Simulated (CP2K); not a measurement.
# CH3GeN (SMILES N#[C][GeH3]) at GFN2-xTB, part 2 of 2

CP2K 2026.2. Earlier steps stand in the parts before.

## (3) The distorted shape, same level

job.inp reads:

```
&FORCE_EVAL
   METHOD Quickstep
   &DFT
      CHARGE 0
      MULTIPLICITY 1
      &QS
         METHOD XTB
         EPS_DEFAULT 1.0E-10
         &XTB
            GFN_TYPE TBLITE
            &TBLITE
               METHOD GFN2
            &END TBLITE
            CHECK_ATOMIC_CHARGES F
         &END XTB
      &END QS
      &POISSON
         PERIODIC NONE
         POISSON_SOLVER ANALYTIC
      &END POISSON
      &SCF
         SCF_GUESS ATOMIC
         EPS_SCF 1.0E-07
         MAX_SCF 150
         ADDED_MOS 2
         &DIAGONALIZATION
            ALGORITHM STANDARD
         &END DIAGONALIZATION
         &MIXING
            METHOD DIRECT_P_MIXING
            ALPHA 0.4
         &END MIXING
      &END SCF
      &PRINT
         &MOMENTS
            PERIODIC F
            REFERENCE COM
            MAX_MOMENT 1
         &END MOMENTS
         &MO ON
            ENERGIES T
            OCCUPATION_NUMBERS T
            NDIGITS 6
            &EACH
               QS_SCF 0
            &END EACH
            ADD_LAST NUMERIC
         &END MO
         &HIRSHFELD OFF
         &END HIRSHFELD
      &END PRINT
   &END DFT
   &SUBSYS
      &CELL
         ABC [angstrom] 12.3 13.8 12.1
         PERIODIC NONE
      &END CELL
      &COORD
         N      0.509039    -2.222680     0.831622
         C      0.209633    -1.172732     0.400990
         Ge    -0.180644     0.423014    -0.188188
         H     -1.398973     0.418169    -0.867962
         H      0.919193     1.027784    -1.143641
         H     -0.241884     1.534112     0.983199
      &END COORD
      &TOPOLOGY
         &CENTER_COORDINATES
         &END CENTER_COORDINATES
      &END TOPOLOGY
   &END SUBSYS
   &PRINT
      &FORCES ON
      &END FORCES
   &END PRINT
&END FORCE_EVAL

&GLOBAL
   PROJECT_NAME job
   RUN_TYPE ENERGY_FORCE
   PRINT_LEVEL MEDIUM
&END GLOBAL
```

Started as:

```sh
$ OMP_NUM_THREADS=1 cp2k.psmp -i job.inp > job.out 2>&1
```

The program printed:

```text
CP2K| version string:                                       CP2K version 2026.2
 CP2K| Input file name                                                   job.inp

 GLOBAL| Basis set file name                                           BASIS_SET
 GLOBAL| Potential file name                                           POTENTIAL
 GLOBAL| Coordinate file name                                      __STD_INPUT__
 GLOBAL| Method name                                                        CP2K
 GLOBAL| Project name                                                        job
 GLOBAL| Run type                                                   ENERGY_FORCE
 GLOBAL| FFT library                                                       FFTW3
 GLOBAL| Diagonalization library                                       ScaLAPACK
 GLOBAL| Global print level                                               MEDIUM
 GLOBAL| Total number of message passing processes                             1
 GLOBAL| Number of threads for this process                                    1
 GLOBAL| CPU model name           Intel(R) Xeon(R) Platinum 8259CL CPU @ 2.50GHz

 CELL| Volume [angstrom^3]:                                          2053.854000
 CELL| Vector a [angstrom]:      12.300     0.000     0.000   |a| =    12.300000
 CELL| Vector b [angstrom]:       0.000    13.800     0.000   |b| =    13.800000
 CELL| Vector c [angstrom]:       0.000     0.000    12.100   |c| =    12.100000
 CELL| Angle (b,c), alpha [degree]:                                    90.000000
 CELL| Angle (a,c), beta  [degree]:                                    90.000000
 CELL| Angle (a,b), gamma [degree]:                                    90.000000
 CELL| Numerically orthorhombic:                                             YES
 CELL| Periodicity                                                          NONE

 GENERATE|  Preliminary Number of Bonds generated:                             0
 GENERATE|  Achieved consistency in connectivity generation.

                  #####   #####        #     #   #     #       #
                 #     # #     #      #    ##### #     #   # #####  ####
                 #     # #           #       #   ###   #       #   #    #
                 #     #  #####     #        #   #  #  #   #   #   ######
                 #   # #       #   #         #   #   # #   #   #   #
                 #    #  #     #  #          #   #  #  # # #   #    #   #
                  #### #  #####  #           #   ###   ##  #   #     ###

                                   GFN2-xTB
                                 Version 0.0

 xTB| Parameter file                                             xTB1_parameters
 xTB| Basis expansion STO-NG                                                   6
 xTB| Basis expansion STO-NG for Hydrogen                                      4
 xTB| Repulsive pair potential accuracy                               0.1000E-09
 xTB| Repulsive enhancement factor                                      0.000000
 xTB| Halogen interaction potential                                            T
 xTB| Halogen interaction potential cutoff radius                         20.000
 xTB| Nonbonded interactions                                                   F
 xTB| vdW potential type:                                              DFTD3(BJ)
 xTB| D3 Dispersion: Parameter                                         dftd3.dat
 xTB| Huckel constants ks kp kd                        1.850     2.250     2.000
 xTB| Huckel constants ksp k2sh                                  2.080     2.850
 xTB| Mataga-Nishimoto exponent                                            2.000
 xTB| Repulsion potential exponent                                         1.500
 xTB| Coordination number scaling kcn(s) kcn(p) kc     0.006    -0.003    -0.005
 xTB| Electronegativity scaling                                           -0.007
 xTB| Halogen potential scaling kxr kx2                          1.300     0.440
 xTB| SCC mixer:                                                       AUTO
 xTB| tblite accuracy:                                                 1.000E+00
 xTB| tblite SCC mixer damping:                                            0.400
 xTB| tblite SCC mixer iterations:                                           250
 xTB| tblite SCC mixer memory:                                               250
 xTB| tblite SCC mixer solver:                                         GVD
 xTB| tblite SCC mixer omega0:                                         1.000E-02
 xTB| tblite SCC mixer min weight:                                     1.000E+00
 xTB| tblite SCC mixer max weight:                                     1.000E+05
 xTB| tblite SCC mixer weight factor:                                  1.000E-02

 ATOMIC KIND INFORMATION

  1. Atomic kind: N                                     Number of atoms:       1

     Orbital Basis Set                                                 N _STO-4G

       Number of orbital shell sets:                                           2
       Number of orbital shells:                                               2
       Number of primitive Cartesian functions:                                8
       Number of Cartesian basis functions:                                    4
       Number of spherical basis functions:                                    4
       Norm type:                                                              3

     AE Potential information for                                       Nitrogen
       Gaussian exponent of the core charge distribution:               3.555556
       Electronic configuration (s p d ...):                       2   3   0   0

[... 112 lines left out ...]
 Number of orbital functions:                                                 20
 Number of independent orbital functions:                                     20

 SCF WAVEFUNCTION OPTIMIZATION

  Step     Update method      Time    Convergence         Total energy    Change
  ------------------------------------------------------------------------------
     1 TBLite/Diag 0.40E+00    0.0     1.04196250        -7.2856535973 -7.29E+00
     2 TBLite/Diag 0.40E+00    0.0     1.43709124        -7.5320383522 -2.46E-01
     3 TBLite/Diag 0.40E+00    0.0     0.62314359        -8.4237770613 -8.92E-01
     4 TBLite/Diag 0.40E+00    0.0     0.03355775        -8.4274931667 -3.72E-03
     5 TBLite/Diag 0.40E+00    0.0     0.03556766        -8.4268515911  6.42E-04
     6 TBLite/Diag 0.40E+00    0.0     0.02539657        -8.4278524329 -1.00E-03
     7 TBLite/Diag 0.40E+00    0.0     0.00381165        -8.4278791398 -2.67E-05
     8 TBLite/Diag 0.40E+00    0.0     0.00333445        -8.4278870665 -7.93E-06
     9 TBLite/Diag 0.40E+00    0.0     0.00137861        -8.4278880652 -9.99E-07
    10 TBLite/Diag 0.40E+00    0.0     0.00034578        -8.4278883290 -2.64E-07
    11 TBLite/Diag 0.40E+00    0.0     0.00006603        -8.4278883361 -7.14E-09
    12 TBLite/Diag 0.40E+00    0.0     0.00000767        -8.4278883361  3.06E-11
    13 TBLite/Diag 0.40E+00    0.0     0.00001474        -8.4278883361  5.19E-12
    14 TBLite/Diag 0.40E+00    0.0     0.00000739        -8.4278883362 -8.16E-11
    15 TBLite/Diag 0.40E+00    0.0     0.00000011        -8.4278883362  1.07E-14
    16 TBLite/Diag 0.40E+00    0.0     0.00000006        -8.4278883362 -1.07E-14

  *** SCF run converged in    16 steps ***

  Core Hamiltonian energy:                                     -8.58649214352025
  Repulsive potential energy:                                   0.13771460369988
  Electrostatic energy:                                         0.02337263259477
  Self-consistent dispersion energy:                           -0.00248393772600
  Non-self consistent dispersion energy:                        0.00000050879536
  Correction for halogen bonding:                               0.00000000000000
  Electronic entropic energy:                                  -0.00000000000000
  Fermi energy:                                                -0.31093475979679

  Total energy:                                                -8.42788833615624
  Total energy (extrapolated to T->0):                         -8.42788833615624

 MULLIKEN POPULATION ANALYSIS

  # Atom   Element   Kind        Atomic population                    Net charge
       1     N          1                 5.186333                     -0.186333
       2     C          2                 3.905571                      0.094429
       3     Ge         3                 3.902614                      0.097386
       4     H          4                 0.971950                      0.028050
       5     H          4                 1.013462                     -0.013462
       6     H          4                 1.020070                     -0.020070
 # Total charge                          16.000000                      0.000000

 TB_DIPOLE| Dipole type                                             non-periodic
 TB_DIPOLE| Ref. Point [Bohr]      11.99705658      13.47624245      11.61710915
 TB_DIPOLE| Moment [a.u.]          -0.26344405       0.58906405      -0.31011298
 TB_DIPOLE| Moment [Debye]         -0.66960793       1.49725133      -0.78822850
 TB_DIPOLE| Derivative [a.u.]       0.00000000       0.00000000       0.00000000

 MO| EIGENVALUES AND OCCUPATION NUMBERS
 MO|
 MO|  Index      Eigenvalue [a.u.]        Eigenvalue [eV]             Occupation
 MO|      1              -0.669342             -18.213723               2.000000
 MO|      2              -0.651163             -17.719047               2.000000
 MO|      3              -0.523629             -14.248677               2.000000
[... 16 lines of this table left out ...]
 MO|     20               1.122869              30.554832               0.000000
 MO| Sum:                                                              16.000000
 MO| E(Fermi):           -0.310935 a.u.         -8.460965 eV
 MO| Band gap:            0.162446 a.u.          4.420388 eV

 ENERGY| Total FORCE_EVAL ( QS ) energy [hartree]             -8.427888336156240

 FORCES| Atomic forces [hartree/bohr]
 FORCES|   Atom     x               y               z               |f|
 FORCES|      1 -1.58144995E-02  5.06148741E-02 -2.19197029E-02   5.73797634E-02
 FORCES|      2  3.82807811E-02 -1.28949380E-01  5.30287840E-02   1.44587042E-01
 FORCES|      3  2.61681538E-02  1.13940364E-01 -7.34786921E-03   1.17137398E-01
 FORCES|      4 -3.72666338E-02 -1.62774682E-03 -1.98796816E-02   4.22688218E-02
 FORCES|      5 -1.15894466E-02 -1.24663498E-02  1.12448494E-02   2.04002889E-02
 FORCES|      6  2.21645035E-04 -2.15117610E-02 -1.51263796E-02   2.62985237E-02
 FORCES| Sum    -1.26580604E-17  1.97758476E-16 -7.28583860E-17
 FORCES| Total atomic force                                       2.11132626E-16

 MEMORY| Estimated peak process memory [MiB]                                 188

 -------------------------------------------------------------------------------
 ----                             MULTIGRID INFO                            ----
 -------------------------------------------------------------------------------
 total grid count     :           930              cutoff [a.u.]            1.00

 -------------------------------------------------------------------------------
 -                                                                             -
 -                                T I M I N G                                  -
 -                                                                             -
 -------------------------------------------------------------------------------
 SUBROUTINE                       CALLS  ASD         SELF TIME        TOTAL TIME
                                MAXIMUM       AVERAGE  MAXIMUM  AVERAGE  MAXIMUM
 CP2K                                 1  1.0    0.008    0.008    0.098    0.098
 qs_forces                            1  2.0    0.000    0.000    0.080    0.080
 qs_energies                          1  3.0    0.000    0.000    0.075    0.075
 scf_env_do_scf                       1  4.0    0.000    0.000    0.067    0.067
 scf_env_do_scf_inner_loop           16  5.0    0.006    0.006    0.067    0.067
 qs_scf_new_mos                      16  6.0    0.000    0.000    0.050    0.050
 cp_dbcsr_plus_fm_fm_t               18  7.9    0.000    0.000    0.028    0.028
 calculate_dm_sparse                 17  7.0    0.000    0.000    0.027    0.027
 dbcsr_multiply_generic              18  8.9    0.001    0.001    0.020    0.020
 copy_dbcsr_to_fm                    33  7.4    0.001    0.001    0.013    0.013
 make_m2s                            36  9.9    0.001    0.001    0.012    0.012
 dbcsr_complete_redistribute         69  9.2    0.004    0.004    0.012    0.012
 qs_diis_b_step                      15  7.0    0.000    0.000    0.009    0.009
 eigensolver                         17  7.0    0.001    0.001    0.009    0.009
 rebuild_ks_matrix                   17  6.8    0.000    0.000    0.009    0.009
 -------------------------------------------------------------------------------

 -------------------------------------------------------------------------------
```

It took 1.6 s on 1 thread of Intel Xeon Platinum 8259CL at 2.50GHz (Skylake/Cascade Lake), shared host; peak memory 0.19 GiB.

## (4) Outcome

The summary covers parts 1 to 2.

Level: GFN2-xTB.

| quantity | value |
| --- | --- |
| first shape: total energy | -8.45138 Eh |
| first shape: dipole moment (from atomic charges alone) | 2.26 D |
| first shape: HOMO energy | -11.62 eV |
| first shape: LUMO energy | -6.71 eV |
| first shape: HOMO–LUMO gap | 4.91 eV |
| first shape: largest force on an atom | 0.022 eV/Å |
| distorted shape: total energy | -8.42789 Eh |
| distorted shape: dipole moment (from atomic charges alone) | 1.82 D |
| distorted shape: HOMO energy | -11.99 eV |
| distorted shape: LUMO energy | -7.56 eV |
| distorted shape: HOMO–LUMO gap | 4.42 eV |
| distorted shape: largest force on an atom | 7.435 eV/Å |
| energy change with the atoms displaced | 0.639 eV |

What this shows: With the atoms displaced the energy rises by 0.64 eV (14.7 kcal/mol). The dipole (first shape) comes from point charges on the atoms alone, without atomic dipoles, so it is partial. The dipole (distorted shape) comes from point charges on the atoms alone, without atomic dipoles, so it is partial.
